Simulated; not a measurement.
# C2H7NSSi: vertical energies of changing the electron count in Python

What does it cost to change the electron count of C2H7NSSi? Aim: vertical energies of changing the electron count, for C2H7NSSi, run from a script. SMILES: C[SiH]1NC1S.

Computed with an electronic-structure code, driven from Python. Level of theory: r2SCAN+D4/def2-SVPD.

### 1 The structure

Bond lengths: C1–Si2 1.809 Å, Si2–N3 1.705 Å, Si2–C4 1.855 Å, N3–C4 1.416 Å, C4–S5 1.657 Å, C1–H6 1.097 Å, C1–H7 1.049 Å, C1–H8 1.134 Å, Si2–H9 1.507 Å, N3–H10 1.054 Å, C4–H11 1.148 Å, S5–H12 1.310 Å. Angles (14 of 22 angles, heavy atoms first): C1–Si2–N3 109.8°, C1–Si2–C4 123.3°, N3–Si2–C4 46.7°, Si2–N3–C4 72.2°, Si2–C4–N3 61.1°, Si2–C4–S5 122.3°, N3–C4–S5 120.0°, C1–Si2–H9 116.1°, N3–Si2–H9 106.2°, C4–Si2–H9 119.9°, Si2–C1–H6 111.5°, Si2–C1–H7 113.9°, Si2–C1–H8 107.6°, Si2–N3–H10 105.3°.

No structure file is read: the coordinates are typed or built in the script.

### 2 Script

The input, ip_c2h7nssi.py:

```python
"""Removing and adding an electron on C2H7NSSi at fixed geometry."""

import dft as az


def single_point(molecule, charge=0, unpaired=0):
    calc = molecule.calculation().basis(gaussian="def2-SVPD").functional("r2scan", dispersion="d4")
    if charge:
        calc = calc.charge(charge)
    if unpaired:
        calc = calc.spin("collinear", total=unpaired)
    report = calc.run(threads=1, backend="cpu").report
    if report["published_state_doubts"]:
        print("  doubts:", report["published_state_doubts"])
    return report["free_energy_ev"]

mol = (
    az.Crystal.molecule()
    .atom("C", (-1.2676, -1.2471, 1.0314))
    .atom("Si", (0.1679, -0.1957, 0.7066))
    .atom("N", (0.6322, -0.3414, -0.9272))
    .atom("C", (0.2532, 1.0047, -0.7045))
    .atom("S", (1.3894, 2.2082, -0.7741))
    .atom("H", (-1.5873, -1.1793, 2.0788))
    .atom("H", (-1.1383, -2.2455, 0.7359))
    .atom("H", (-2.1447, -0.8162, 0.4556))
    .atom("H", (1.402, -0.4868, 1.5211))
    .atom("H", (1.686, -0.3386, -0.9177))
    .atom("H", (-0.7991, 1.2395, -1.0979))
    .atom("H", (1.4834, 2.343, -2.0741))
)

# delta-SCF style differences, no relaxation
parent = single_point(mol, 0, 0)
cation = single_point(mol, 1, 1)
print(f"E(N)   = {parent:.5f} eV")
print(f"E(N-1) = {cation:.5f} eV  (1 unpaired)")
print(f"vertical ionisation energy {cation - parent:.3f} eV")
anion = single_point(mol, -1, 1)
print(f"E(N+1) = {anion:.5f} eV  (1 unpaired)")
print(f"vertical electron affinity {parent - anion:.3f} eV" + ("" if anion < parent else " (unbound in this basis)"))
print(f"fundamental gap IP - EA = {cation + anion - 2 * parent:.3f} eV")
```

### 3 Running it

Command:

```console
python ip_c2h7nssi.py
```

Standard output:

```text
E(N)   = -22377.90460 eV
E(N-1) = -22369.64109 eV  (1 unpaired)
vertical ionisation energy 8.264 eV
E(N+1) = -22377.08353 eV  (1 unpaired)
vertical electron affinity -0.821 eV (unbound in this basis)
fundamental gap IP - EA = 9.085 eV
```

Wall time 80 s (1 thread of Intel Xeon Platinum 8375C at 2.90GHz (Ice Lake), shared host); peak memory 0.48 GiB.

Lines on the test bed's own set-up are left out of the output.

### 4 The engine's runs

The 3 runs, in the order started:

```csv
run,system,unpaired or total moment,energy (eV),<S²>,SCF cycles,CPU time (s)
1,C2H7NSSi,not set,-22377.9046,0.00,20,8.7
2,"C2H7NSSi, charge +1",1,-22369.6411,0.76,39,27
3,"C2H7NSSi, charge -1",1,-22377.0835,0.76,58,43
```

Totals carry meaning only in balanced differences at one level of theory.

### 5 What came out

| quantity | value |
| --- | --- |
| vertical ionisation energy | 8.264 eV |
| vertical electron affinity | -0.821 eV |
| runs compared | 3 |

**Reading.** The ionisation energy is a difference of two total energies at the neutral geometry. The added electron isn't bound in this basis, so the negative affinity reflects the basis as much as the molecule. At this unrelaxed geometry removing an electron costs 8.26 eV and an added one is unbound in this basis (by 0.82 eV). What to keep in mind:
- The geometry is a force-field or estimated start, not a minimum of this method, and the basis set is short of its limit. All parts are taken at fixed geometry, without zero-point energy. At an unrelaxed start these energies can be a whole eV from those at the minimum, and a small affinity can change sign.
- A negative electron affinity means that the anion is unbound here; its size hangs on the basis and tends to about zero as the basis grows, and so does its part in any gap built on it.
